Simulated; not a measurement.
# C2S: one candidate of a structure search, part 3 of 3

The task: take a trial cell of C2S to zero force and stress.

DFT PBE, scalar-relativistic, plane waves, PAW. Earlier steps stand in the parts before.

## (4) Final relaxation

The end of the coarse run is made exact in the group found at a tolerance of 0.06 Å and reduced to its primitive cell.

Contents of input.yaml:

```yaml
crystal:
  lattice:
    - [2.481124587, 0.0, 0.0]
    - [-1.2405622935, 2.1487169223, 0.0]
    - [0.0, 0.0, 16.1476985264]
  atoms:
    - { symbol: C, position: [0.3333333333, 0.6666666667, 0.4999719358] }
    - { symbol: C, position: [0.6666666667, 0.3333333333, 0.9999719358] }
    - { symbol: C, position: [0.3333333333, 0.6666666667, 2.80642e-05] }
    - { symbol: C, position: [0.6666666667, 0.3333333333, 0.5000280642] }
    - { symbol: S, position: [0.3333333333, 0.6666666667, 0.25] }
    - { symbol: S, position: [0.6666666667, 0.3333333333, 0.75] }
basis:
  ecutwfc: 420
kpoints:
  mp_grid: { grid: [18, 18, 4] }
hamiltonian:
  xc: pbe
scf:
  occupations: { method: gaussian, width: 0.1 }
output:
  forces: true
  stress: true
  eigenvalues: true
relax:
  adjacent_minimum: "off"
  f_tol: 0.01
  max_steps: 80
  cell: { stress_tol: 0.05 }
```

Command:

```bash
dft run input.yaml --threads 1 --pin off --max-ram 2048MiB --backend cpu --events-out ev --progress --plain --runs-dir out
```

What it wrote:

```text
Warning: RAYON_NUM_THREADS=1 ignored (pool sized by the plan → 1); use --threads N
Engine: dft, aarch64-unknown-linux-gnu
Pseudopotentials: kind: paw
Pseudopotential: C, paw, valence charge 4, recommended cutoff 420 eV (normal), C.paw
Pseudopotential: S, paw, valence charge 6, recommended cutoff 420 eV (normal), S.paw
Functional definition: PBE
  parameter kappa = 0.804
  parameter beta = 0.06672455060314922
  exchange = pbe_x(kappa = kappa, mu = beta*pi^2/3)
  correlation = pbe_c(beta = beta)
Crystal: 6 atoms, lattice volume = 86.087 Å³
Basis set: ecut = 420 eV, 1619 PW (Γ), exchange–correlation on 36×36×216 points (8 copies of the dense FFT grid, shifted against one another)
Bands: 20, of which v1, the nominal top of the filled ones, is band 14 counted from 1 (13 counted from 0)
Symmetry: 24 space group operations
Space group: P63/mmc (ITA 194), of the structure as read, at distance tolerance 4.4e-5 Å
k-points: 111 of 1296
Non-local potential: C, projectors of the file, l = 0: 2, l = 1: 2, l = 2: 1
Non-local potential: S, projectors of the file, l = 0: 2, l = 1: 2, l = 2: 2
PAW form: soft (Blöchl's): semilocal exchange-correlation on the pseudo side does not see the compensation charge
PAW one-centre angular grid: C, 110 points (default); XC on 64 Gauss nodes
PAW one-centre angular grid: S, 110 points (default); XC on 64 Gauss nodes
Initial density: superposition of atomic densities (neutral atoms: chi_scale 0, normalization atom), corrected by the library's trained network
Initial wavefunctions: pseudopotential atomic-orbital guess
Functional: x = pbe(κ = 0.804, μ = 0.2195149727645171), c = pbe(β = 0.06672455060314922)
SCF iter   1: F=—  HF=-2805.865275 eV  |F-HF|=—  |Δ(HF+E_count)|=         —  Δρ=3.93e-3  dr2=1.81e-2  ethr=1.77e-3  ⟨swp⟩=6.4  Hψ=12048  notcnv=0
preconditioner: auto → LDOS  [metal: Δε(μ)=0.005 eV  Ē_g=12.367 eV  σ=0.100 eV  W_gap=0.03  n_scr=10 (ndim 8)  ℏωp=21.2 eV  f_vac=0.128  D(μ)=2.56/eV (n_scr^D=10)  β→1.0]
SCF iter   2: F=—  HF=-2805.866241 eV  |F-HF|=—  |Δ(HF+E_count)|=   9.65e-4  Δρ=2.44e-3  dr2=1.36e-2  ethr=6.45e-5  ⟨swp⟩=2.0  Hψ=4709  notcnv=0  defer=110
SCF iter   3: F=—  HF=-2805.864597 eV  |F-HF|=—  |Δ(HF+E_count)|=   1.64e-3  Δρ=6.31e-4  dr2=7.62e-4  ethr=4.87e-5  ⟨swp⟩=1.0  Hψ=2111  notcnv=0  defer=110
SCF iter   4: F=—  HF=-2805.864574 eV  |F-HF|=—  |Δ(HF+E_count)|=   2.35e-5  Δρ=2.86e-4  dr2=7.92e-5  ethr=2.72e-6  ⟨swp⟩=2.5  Hψ=3048  notcnv=0  defer=110
SCF iter   5: F=—  HF=-2805.864606 eV  |F-HF|=—  |Δ(HF+E_count)|=   3.24e-5  Δρ=4.78e-5  dr2=6.44e-6  ethr=2.83e-7  ⟨swp⟩=2.1  Hψ=3066  notcnv=0  defer=110
SCF iter   6: F=—  HF=-2805.864607 eV  |F-HF|=—  |Δ(HF+E_count)|=   1.36e-6  Δρ=1.10e-5  dr2=4.65e-7  ethr=2.30e-8  ⟨swp⟩=1.8  Hψ=2369  notcnv=0  defer=110
SCF iter   7: F=-2805.864607 eV  HF=-2805.864607 eV  |F-HF|=4.19e-9  |Δ(HF+E_count)|=   2.95e-8  Δρ=1.33e-6  dr2=5.64e-9  ethr=3.57e-10  ⟨swp⟩=8.6  Hψ=10058  notcnv=0
SCF 1 converged in 7 iterations: F = -2805.864607 eV  dr2 = 5.64e-9
relax step   1: F+E_penalty+E_count = -2805.86460732 eV  Δ(F+E_penalty+E_count) = +0.000e0 eV  max|allowed force component| = 4.361e-3 eV/Å  Δτ_max = 0.0000 Å  P = -0.355 GPa  Ω = 86.087 Å³  (7 SCF iters, dr2 threshold 1.00e-7 eV, accepted)
Crystal: 6 atoms, lattice volume = 86.583 Å³
Basis set: ecut = 420 eV, 1633 PW (Γ), exchange–correlation on 36×36×216 points (8 copies of the dense FFT grid, shifted against one another)
Initial density: handed on by an earlier stage of this run
Initial wavefunctions: those handed on with the density
iter 1 solved again at ethr=1.24e-5 eV; its pass at ethr=3.10e-3 eV (dr2=3.48e-3 eV) is discarded
SCF iter   1: F=—  HF=-2805.865329 eV  |F-HF|=—  |Δ(HF+E_count)|=         —  Δρ=9.05e-4  dr2=3.33e-3  ethr=1.24e-5  ⟨swp⟩=2.2  Hψ=13833  notcnv=0
preconditioner: auto → LDOS  [metal: Δε(μ)=0.012 eV  Ē_g=12.317 eV  σ=0.100 eV  W_gap=0.07  n_scr=10 (ndim 8)  ℏωp=21.1 eV  f_vac=0.134  D(μ)=3.12/eV (n_scr^D=12)  β→1.0]
SCF iter   2: F=—  HF=-2805.864965 eV  |F-HF|=—  |Δ(HF+E_count)|=   3.63e-4  Δρ=2.33e-4  dr2=5.97e-5  ethr=1.19e-5  ⟨swp⟩=1.0  Hψ=2220  notcnv=0
SCF iter   3: F=—  HF=-2805.864999 eV  |F-HF|=—  |Δ(HF+E_count)|=   3.40e-5  Δρ=9.85e-5  dr2=1.87e-5  ethr=2.13e-7  ⟨swp⟩=2.3  Hψ=3762  notcnv=0
SCF iter   4: F=—  HF=-2805.864996 eV  |F-HF|=—  |Δ(HF+E_count)|=   3.31e-6  Δρ=1.89e-5  dr2=1.08e-6  ethr=6.68e-8  ⟨swp⟩=1.0  Hψ=2228  notcnv=0
SCF iter   5: F=-2805.864996 eV  HF=-2805.864996 eV  |F-HF|=3.11e-8  |Δ(HF+E_count)|=   9.97e-9  Δρ=4.25e-6  dr2=4.58e-8  ethr=2.14e-9  ⟨swp⟩=6.3  Hψ=9505  notcnv=0
SCF 2 converged in 5 iterations: F = -2805.864996 eV  dr2 = 4.58e-8
relax step   2: F+E_penalty+E_count = -2805.86499614 eV  Δ(F+E_penalty+E_count) = -3.888e-4 eV  max|allowed force component| = 7.654e-4 eV/Å  Δτ_max = 0.0002 Å  P = -0.109 GPa  Ω = 86.583 Å³  energy of the carried Pulay correction = -8.059e-4 eV  (5 SCF iters, dr2 threshold 6.00e-7 eV, accepted)
Crystal: 6 atoms, lattice volume = 87.821 Å³
Basis set: ecut = 420 eV, 1657 PW (Γ), exchange–correlation on 36×36×216 points (8 copies of the dense FFT grid, shifted against one another)
iter 1 solved again at ethr=1.40e-4 eV; its pass at ethr=3.10e-3 eV (dr2=3.91e-2 eV) is discarded
SCF iter   1: F=—  HF=-2805.867425 eV  |F-HF|=—  |Δ(HF+E_count)|=         —  Δρ=2.76e-3  dr2=3.90e-2  ethr=1.40e-4  ⟨swp⟩=1.1  Hψ=13988  notcnv=0
preconditioner: auto → LDOS  [metal: Δε(μ)=0.008 eV  Ē_g=12.292 eV  σ=0.100 eV  W_gap=0.04  n_scr=10 (ndim 8)  ℏωp=21.0 eV  f_vac=0.150  D(μ)=3.26/eV (n_scr^D=12)  β→1.0]
SCF iter   2: F=—  HF=-2805.863957 eV  |F-HF|=—  |Δ(HF+E_count)|=   3.47e-3  Δρ=6.92e-4  dr2=7.59e-4  ethr=1.39e-4  ⟨swp⟩=1.0  Hψ=2220  notcnv=0
SCF iter   3: F=—  HF=-2805.864091 eV  |F-HF|=—  |Δ(HF+E_count)|=   1.34e-4  Δρ=2.80e-4  dr2=2.44e-4  ethr=2.71e-6  ⟨swp⟩=2.1  Hψ=3357  notcnv=0
SCF iter   4: F=—  HF=-2805.864059 eV  |F-HF|=—  |Δ(HF+E_count)|=   3.20e-5  Δρ=7.89e-5  dr2=3.09e-5  ethr=8.70e-7  ⟨swp⟩=1.0  Hψ=2220  notcnv=0
SCF iter   5: F=—  HF=-2805.864012 eV  |F-HF|=—  |Δ(HF+E_count)|=   4.71e-5  Δρ=2.39e-5  dr2=3.64e-6  ethr=1.10e-7  ⟨swp⟩=2.0  Hψ=2718  notcnv=0
SCF iter   6: F=-2805.864012 eV  HF=-2805.864012 eV  |F-HF|=1.05e-7  |Δ(HF+E_count)|=   2.63e-7  Δρ=6.09e-6  dr2=1.36e-7  ethr=5.94e-10  ⟨swp⟩=5.5  Hψ=10739  notcnv=0
SCF 3 converged in 6 iterations: F = -2805.864012 eV  dr2 = 1.36e-7
relax step   3: F+E_penalty+E_count = -2805.86401171 eV  Δ(F+E_penalty+E_count) = +9.844e-4 eV  max|allowed force component| = 1.968e-3 eV/Å  Δτ_max = 0.0000 Å  P = +0.117 GPa  Ω = 87.821 Å³  energy of the carried Pulay correction = -2.767e-3 eV  (6 SCF iters, dr2 threshold 1.66e-7 eV, accepted)
[... from here on, the SCF cycles and remarks between the steps are left out ...]
relax step   4: F+E_penalty+E_count = -2805.86370398 eV  Δ(F+E_penalty+E_count) = +3.077e-4 eV  max|allowed force component| = 1.646e-3 eV/Å  Δτ_max = 0.0001 Å  P = +0.047 GPa  Ω = 88.052 Å³  energy of the carried Pulay correction = -3.119e-3 eV  (4 SCF iters, dr2 threshold 6.40e-8 eV, accepted)
relax step   5: F+E_penalty+E_count = -2805.86360323 eV  Δ(F+E_penalty+E_count) = +1.007e-4 eV  max|allowed force component| = 5.160e-4 eV/Å  Δτ_max = 0.0001 Å  P = -0.007 GPa  Ω = 88.124 Å³  energy of the carried Pulay correction = -3.225e-3 eV  (4 SCF iters, dr2 threshold 1.12e-8 eV, accepted)
relax step   6: F+E_penalty+E_count = -2805.86771743 eV  Δ(F+E_penalty+E_count) = -4.114e-3 eV  max|allowed force component| = 5.045e-4 eV/Å  Δτ_max = 0.0000 Å  P = +0.055 GPa  Ω = 88.124 Å³  stress off target by 1.33e-1 GPa  SCF on the basis re-selected at this cell (its energy is not comparable with the rows above)  (5 SCF iters)
relax step   7: F+E_penalty+E_count = -2805.86713387 eV  Δ(F+E_penalty+E_count) = +5.836e-4 eV  max|allowed force component| = 1.421e-3 eV/Å  Δτ_max = 0.0001 Å  P = +0.040 GPa  Ω = 88.777 Å³  energy of the carried Pulay correction = -1.017e-3 eV  (6 SCF iters, dr2 threshold 4.40e-8 eV, accepted)
relax step   8: F+E_penalty+E_count = -2805.86578976 eV  Δ(F+E_penalty+E_count) = +1.344e-3 eV  max|allowed force component| = 1.362e-3 eV/Å  Δτ_max = 0.0000 Å  P = +0.003 GPa  Ω = 89.756 Å³  energy of the carried Pulay correction = -2.606e-3 eV  (7 SCF iters, dr2 threshold 1.58e-8 eV, accepted)
relax step   9: F+E_penalty+E_count = -2805.86867808 eV  Δ(F+E_penalty+E_count) = -2.888e-3 eV  max|allowed force component| = 1.349e-3 eV/Å  Δτ_max = 0.0000 Å  P = +0.023 GPa  Ω = 89.756 Å³  stress off target by 6.49e-2 GPa  SCF on the basis re-selected at this cell (its energy is not comparable with the rows above)  (5 SCF iters)
relax step  10: F+E_penalty+E_count = -2805.86763199 eV  Δ(F+E_penalty+E_count) = +1.046e-3 eV  max|allowed force component| = 1.710e-3 eV/Å  Δτ_max = 0.0001 Å  P = +0.005 GPa  Ω = 90.559 Å³  energy of the carried Pulay correction = -1.242e-3 eV  (7 SCF iters, dr2 threshold 1.05e-8 eV, accepted)
relax step  11: F+E_penalty+E_count = -2805.86730931 eV  Δ(F+E_penalty+E_count) = +3.227e-4 eV  max|allowed force component| = 1.125e-3 eV/Å  Δτ_max = 0.0001 Å  P = +0.001 GPa  Ω = 90.766 Å³  energy of the carried Pulay correction = -1.573e-3 eV  (7 SCF iters, accepted)
iter 1 solved again at ethr=1.31e-7 eV; its pass at ethr=3.10e-3 eV (dr2=3.67e-5 eV) is discarded
SCF iter   1: F=—  HF=-2805.868903 eV  |F-HF|=—  |Δ(HF+E_count)|=         —  Δρ=5.44e-5  dr2=4.95e-7  ethr=1.31e-7  ⟨swp⟩=3.6  Hψ=18868  notcnv=0
preconditioner: auto → LDOS  [metal: Δε(μ)=0.006 eV  Ē_g=12.286 eV  σ=0.100 eV  W_gap=0.03  n_scr=12 (ndim 8)  ℏωp=20.6 eV  f_vac=0.176  D(μ)=3.02/eV (n_scr^D=12)  β→1.0]
SCF iter   2: F=—  HF=-2805.868973 eV  |F-HF|=—  |Δ(HF+E_count)|=   7.06e-5  Δρ=6.85e-6  dr2=5.35e-8  ethr=1.77e-9  ⟨swp⟩=2.1  Hψ=3779  notcnv=0
SCF iter   3: F=—  HF=-2805.868973 eV  |F-HF|=—  |Δ(HF+E_count)|=  3.20e-10  Δρ=1.21e-6  dr2=5.02e-10  ethr=1.91e-10  ⟨swp⟩=2.4  Hψ=3507  notcnv=0
SCF iter   4: F=—  HF=-2805.868973 eV  |F-HF|=—  |Δ(HF+E_count)|=   1.52e-9  Δρ=2.42e-7  dr2=1.04e-10  ethr=1.00e-12  ⟨swp⟩=7.1  Hψ=10572  notcnv=0
SCF iter   5: F=-2805.868973 eV  HF=-2805.868973 eV  |F-HF|=2.73e-12  |Δ(HF+E_count)|=  1.46e-11  Δρ=6.47e-8  dr2=7.56e-12  ethr=1.00e-12  ⟨swp⟩=4.0  Hψ=6906  notcnv=0
SCF 12 converged in 5 iterations: F = -2805.868973 eV  dr2 = 7.56e-12
relax step  12: F+E_penalty+E_count = -2805.86897348 eV  Δ(F+E_penalty+E_count) = -1.664e-3 eV  max|allowed force component| = 1.116e-3 eV/Å  Δτ_max = 0.0000 Å  P = +0.007 GPa  Ω = 90.766 Å³  stress off target by 3.17e-2 GPa  SCF on the basis re-selected at this cell (its energy is not comparable with the rows above)  (5 SCF iters)
basis re-selected at this cell: Δ(F+E_penalty+E_count) = -1.664e-3 eV, ΔP = +0.007 GPa vs the last step (what re-selecting the basis moved, of the pressure what is left beyond the Pulay correction that the steps carried, after the strain that the cell walked since its last selection, with what the two solves' SCF thresholds leave and, on support functions, any second-order correction that the steps lacked; it is no measure of the basis error at this ecutwfc). This SCF's stress stands 3.17e-2 GPa from its target on what of the cell is left free (relax.cell.stress_tol is 5.00e-2 GPa) and its largest allowed force component is 1.12e-3 eV/Å (relax.f_tol is 1.00e-2 eV/Å): within both
SCF converged after 5 iterations
Free energy (F): -2805.868973 eV
Harris-Foulkes:  -2805.868973 eV  (|F-HF|=2.73e-12)
Internal energy: -2805.853876 eV  (E = F + TS)
E sigma→0 (E₀):  -2805.861425 eV
Entropy (-TS):   -0.015097 eV (-2.516 meV/atom)
Fermi energy:    4.009795 eV
--- Per-component energies (eV) ---
  E_band       = -98.524851
  E_kinetic    = 571.883175
  E_local      = -1348.541709  (includes V_loc(G=0)·N_el)
  E_nonlocal   = 167.469643
  E_hartree    = 478.629347
  E_xc         = -384.093014
  E_vxc        = -409.813241  (∫ρ·V_xc dr)
  E_paw        = -1597.438256  (= ΣΔE_a)
  E_vpaw       = -36.781481  (= ΣTr[D̂ρ^β])
  E_aug_tail   = 0.000030  (compensation charges beyond the density's cutoff)
  E_ewald      = -693.763093
  E_smearing   = -0.015097  (= −TS)
  E_closure    = -0.000000  (closes the sum)
  Σ components = -2805.868973   (vs F -2805.868973, Δ=0.00e0)
--- Forces (eV/Å), atoms counted from 1 ---
  atom   1  C     -0.00000000     0.00000000     0.00111600
  atom   2  C      0.00000000    -0.00000000     0.00111600
  atom   3  C      0.00000000     0.00000000    -0.00111600
  atom   4  C      0.00000000    -0.00000000    -0.00111600
  atom   5  S      0.00000000    -0.00000000     0.00000000
  atom   6  S     -0.00000000     0.00000000    -0.00000000
  max |Σ_I F_I| component: 7.40e-17 eV/Å
--- Stress (GPa, compression-positive) ---
       -0.004744       0.000000       0.000000
        0.000000      -0.004744      -0.000000
       -0.000000      -0.000000       0.031692
  P = ⅓ Tr σ = 0.0074 GPa (0.074 kbar)
--- Band table (eV; the first three rows and the last of 111) ---
  k-point 0: bands = ["-14.6019", "-14.6017", "-12.8951", "-12.8946", "-2.7273", "-2.6862", "-0.9287", "-0.8489", "1.7338", "1.7338", "1.7344", "1.7344", "7.8179", "8.8750", "9.7967", "10.1466", "10.1466", "10.1467", "10.1467", "12.0727"]
  k-point 1: bands = ["-14.6019", "-14.6018", "-12.8950", "-12.8946", "-2.7215", "-2.6927", "-0.9169", "-0.8605", "1.7338", "1.7338", "1.7344", "1.7344", "7.9116", "8.5815", "10.1466", "10.1466", "10.1466", "10.1466", "10.2051", "11.6813"]
  k-point 2: bands = ["-14.6018", "-14.6018", "-12.8948", "-12.8948", "-2.7072", "-2.7072", "-0.8886", "-0.8886", "1.7343", "1.7343", "1.7343", "1.7343", "8.1815", "8.1815", "10.1466", "10.1466", "10.1466", "10.1466", "10.9369", "10.9369"]
  k-point 110: bands = ["-7.7657", "-7.7657", "-7.7657", "-7.7657", "-5.6636", "-5.6636", "-5.6561", "-5.6561", "-1.5291", "-1.5291", "-1.5291", "-1.5291", "4.4391", "4.4391", "4.8206", "4.8206", "4.8585", "4.8585", "12.6051", "12.6051"]
--- Relaxed structure (9 steps of the walk, 9 accepted, 3 SCFs on fresh bases) ---
  F+E_penalty+E_count = -2805.86897348 eV   max|allowed force component| = 1.116e-3 eV/Å   (the final SCF, on the basis selected at the relaxed cell)
  cell:  # Å, volume = 90.7660 Å³
    - [2.4783563525368404, 0.0, 0.0]
    - [-1.2391781762684202, 2.146319560927446, 0.0]
    - [0.0, 0.0, 17.063380818392535]
  atoms:
    - { symbol: C, position: [0.3333333333333333, 0.6666666666666666, 0.4999894898373883] }
    - { symbol: C, position: [0.6666666666666666, 0.3333333333333333, 0.9999894898373882] }
    - { symbol: C, position: [0.3333333333333333, 0.6666666666666666, 1.0510162611764483e-5] }
    - { symbol: C, position: [0.6666666666666666, 0.3333333333333333, 0.500010510162612] }
    - { symbol: S, position: [0.3333333333333333, 0.6666666666666666, 0.25000000000000006] }
    - { symbol: S, position: [0.6666666666666666, 0.3333333333333333, 0.7500000000000001] }
```

Run time: 2 min. Hardware: 1 thread of Arm Neoverse V2, shared host; peak memory 0.45 GiB.

The steps of the relaxation:

| step | energy from step 1 (eV/cell) | largest force component (eV/Å) | pressure (GPa) | volume (Å³) |
| --- | --- | --- | --- | --- |
| 1 | 0.0000 | 0.0044 | -0.36 | 86.09 |
| 2 | -0.0004 | 0.0008 | -0.11 | 86.58 |
| 3 | 0.0006 | 0.0020 | 0.12 | 87.82 |
| 4 | 0.0009 | 0.0016 | 0.05 | 88.05 |
| 5 | 0.0010 | 0.0005 | -0.01 | 88.12 |
| 6 | -0.0031 | 0.0005 | 0.06 | 88.12 |
| 7 | -0.0025 | 0.0014 | 0.04 | 88.78 |
| 8 | -0.0012 | 0.0014 | 0.00 | 89.76 |
| 9 | -0.0041 | 0.0013 | 0.02 | 89.76 |
| 10 | -0.0030 | 0.0017 | 0.01 | 90.56 |
| 11 | -0.0027 | 0.0011 | 0.00 | 90.77 |
| 12 | -0.0044 | 0.0011 | 0.01 | 90.77 |

Step 1 is the start. Steps 6, 9, 12 each repeat the geometry before them on a plane-wave basis chosen anew, so the energy can jump there without any move. The walk judges its steps with a correction for the finite basis (Pulay term) that this column leaves out, so accepted steps can climb here and lower ones be refused.

|  | before | after | change |
| --- | --- | --- | --- |
| a (Å) | 2.481 | 2.478 | -0.1 % |
| b (Å) | 2.481 | 2.478 | -0.1 % |
| c (Å) | 16.148 | 17.063 | +5.7 % |
| volume (Å³/atom) | 14.35 | 15.13 | +5.4 % |
| shortest distance (Å) | 1.432 | 1.431 | -0.1 % |
| space group (0.01 Å) | P6_3/mmc | P6_3/mmc | same |

The run keeps the 24 symmetry operations of the start, so it could not have lowered the symmetry.

## (5) A further run, with the input changed

Contents of input.yaml:

```yaml
crystal:
  lattice:
    - [2.4783563525, 0.0, 0.0]
    - [-1.2391781763, 2.1463195609, 0.0]
    - [0.0, 0.0, 17.0633808184]
  atoms:
    - { symbol: C, position: [0.3333333333, 0.6666666667, 0.4999894898] }
    - { symbol: C, position: [0.6666666667, 0.3333333333, 0.9999894898] }
    - { symbol: C, position: [0.3333333333, 0.6666666667, 1.05102e-05] }
    - { symbol: C, position: [0.6666666667, 0.3333333333, 0.5000105102] }
    - { symbol: S, position: [0.3333333333, 0.6666666667, 0.25] }
    - { symbol: S, position: [0.6666666667, 0.3333333333, 0.75] }
basis:
  ecutwfc: 420
kpoints:
  mp_grid: { grid: [18, 17, 5] }
hamiltonian:
  xc: pbe
scf:
  occupations: { method: gaussian, width: 0.1 }
  max_iter: 80
output:
  forces: true
  eigenvalues: true
  stress: true
```

Command:

```bash
dft run input.yaml --threads 1 --pin off --max-ram 2048MiB --backend cpu --events-out ev --progress --plain --runs-dir out
```

What it wrote, cut to the lines that bear on the results:

```text
Warning: crystal.symmetry: narrowed to the stabiliser of the k-point mesh — unitary ops 24 → 4; excluded 20 operations that carry a point of the 18×17×5 mesh (shift [0, 0, 0]) off the mesh (the run samples exactly the mesh kpoints.mp_grid names, as under crystal.symmetry.detect: false, [...]
Warning: RAYON_NUM_THREADS=1 ignored (pool sized by the plan → 1); use --threads N
[...]
Pseudopotentials: kind: paw
Pseudopotential: C, paw, valence charge 4, recommended cutoff 420 eV (normal), C.paw
Pseudopotential: S, paw, valence charge 6, recommended cutoff 420 eV (normal), S.paw
Functional definition: PBE
[...]
  atom   4  C     -0.00018293    -0.00993039    -0.00150455
  atom   5  S      0.00009842    -0.00013037     0.00000000
  atom   6  S     -0.00009842     0.00013037     0.00000000
[...]
--- Stress (GPa, compression-positive) ---
        0.267033       0.762214       0.000000
        0.762214       0.778305       0.000000
        0.000000       0.000000       0.034785
  P = ⅓ Tr σ = 0.3600 GPa (3.600 kbar)
--- Band table (eV; the first three rows and the last of 462) ---
  k-point 0: bands = ["-14.6822", "-14.6821", "-12.7803", "-12.7798", "-2.7974", "-2.7599", "-0.8575", "-0.7810", "1.6511", "1.6516", "1.6516", "1.6521", "7.8162", "8.8898", "9.7719", "10.2635", "10.2635", "10.2722", "10.2722", "12.0606"]
[...]
```

It took 35 s on 1 thread of Arm Neoverse V2, shared host; peak memory 0.81 GiB.

## (6) A look at that input

The run converged and reported no error, with warnings (symmetry narrowed by mesh). Its log warns: «crystal.symmetry: narrowed to the stabiliser of the k-point mesh — unitary ops 24 → 4; excluded 20 operations that carry a point of the 18×17×5 mesh (shift [0, 0 ...»

The suspect setting: kpoints.mp_grid.grid is [18, 17, 5]. Unequal divisions along equivalent axes break the crystal's symmetry in the sampling.

The way back: set kpoints.mp_grid.grid to [18, 18, 4].

```tsv
run	ending	energy change	pressure (GPa)	gap (eV)	force (eV/Å)	cycles	time
step 4	converged	0	0.0	0.00	0.00	-	2 min
altered	converged	-1.7 meV/atom	0.4	0.00	0.01	6	35 s
```

Changing the k-point mesh moves the energy by -1.7 meV/atom, and the pressure goes from 0.0 to 0.4 GPa. The energy is not variational in the mesh, so the sign tells nothing.

## (7) Results

This closing draws on all 3 parts. Changes of volume or cell count from the first structure of part 1.

| quantity | value |
| --- | --- |
| symmetry at the end (tolerance 0.05 Å) | space group P6_3/mmc (No. 194) |
| conventional cell | a = 2.478 Å, b = 2.478 Å, c = 17.063 Å, α = 90.00°, β = 90.00°, γ = 120.00° |
| volume | 15.13 Å³/atom |
| energy over the elements | +0.34 eV/atom |
| gap on the mesh | none (metal) |

What this shows: The space group P6_3/mmc (No. 194) is kept, and the volume per atom grows by 12.0 % from the first guess. The formation energy is positive, so the separate elements lie lower. No finished test with a distortion of lower symmetry is shown, so the end may be a saddle point. Spin polarisation is off in the runs that give these values; a magnetic solution could lie lower. Layers here are held mostly by dispersion, which this level lacks, so their spacing and the stiffness across them are unreliable there.
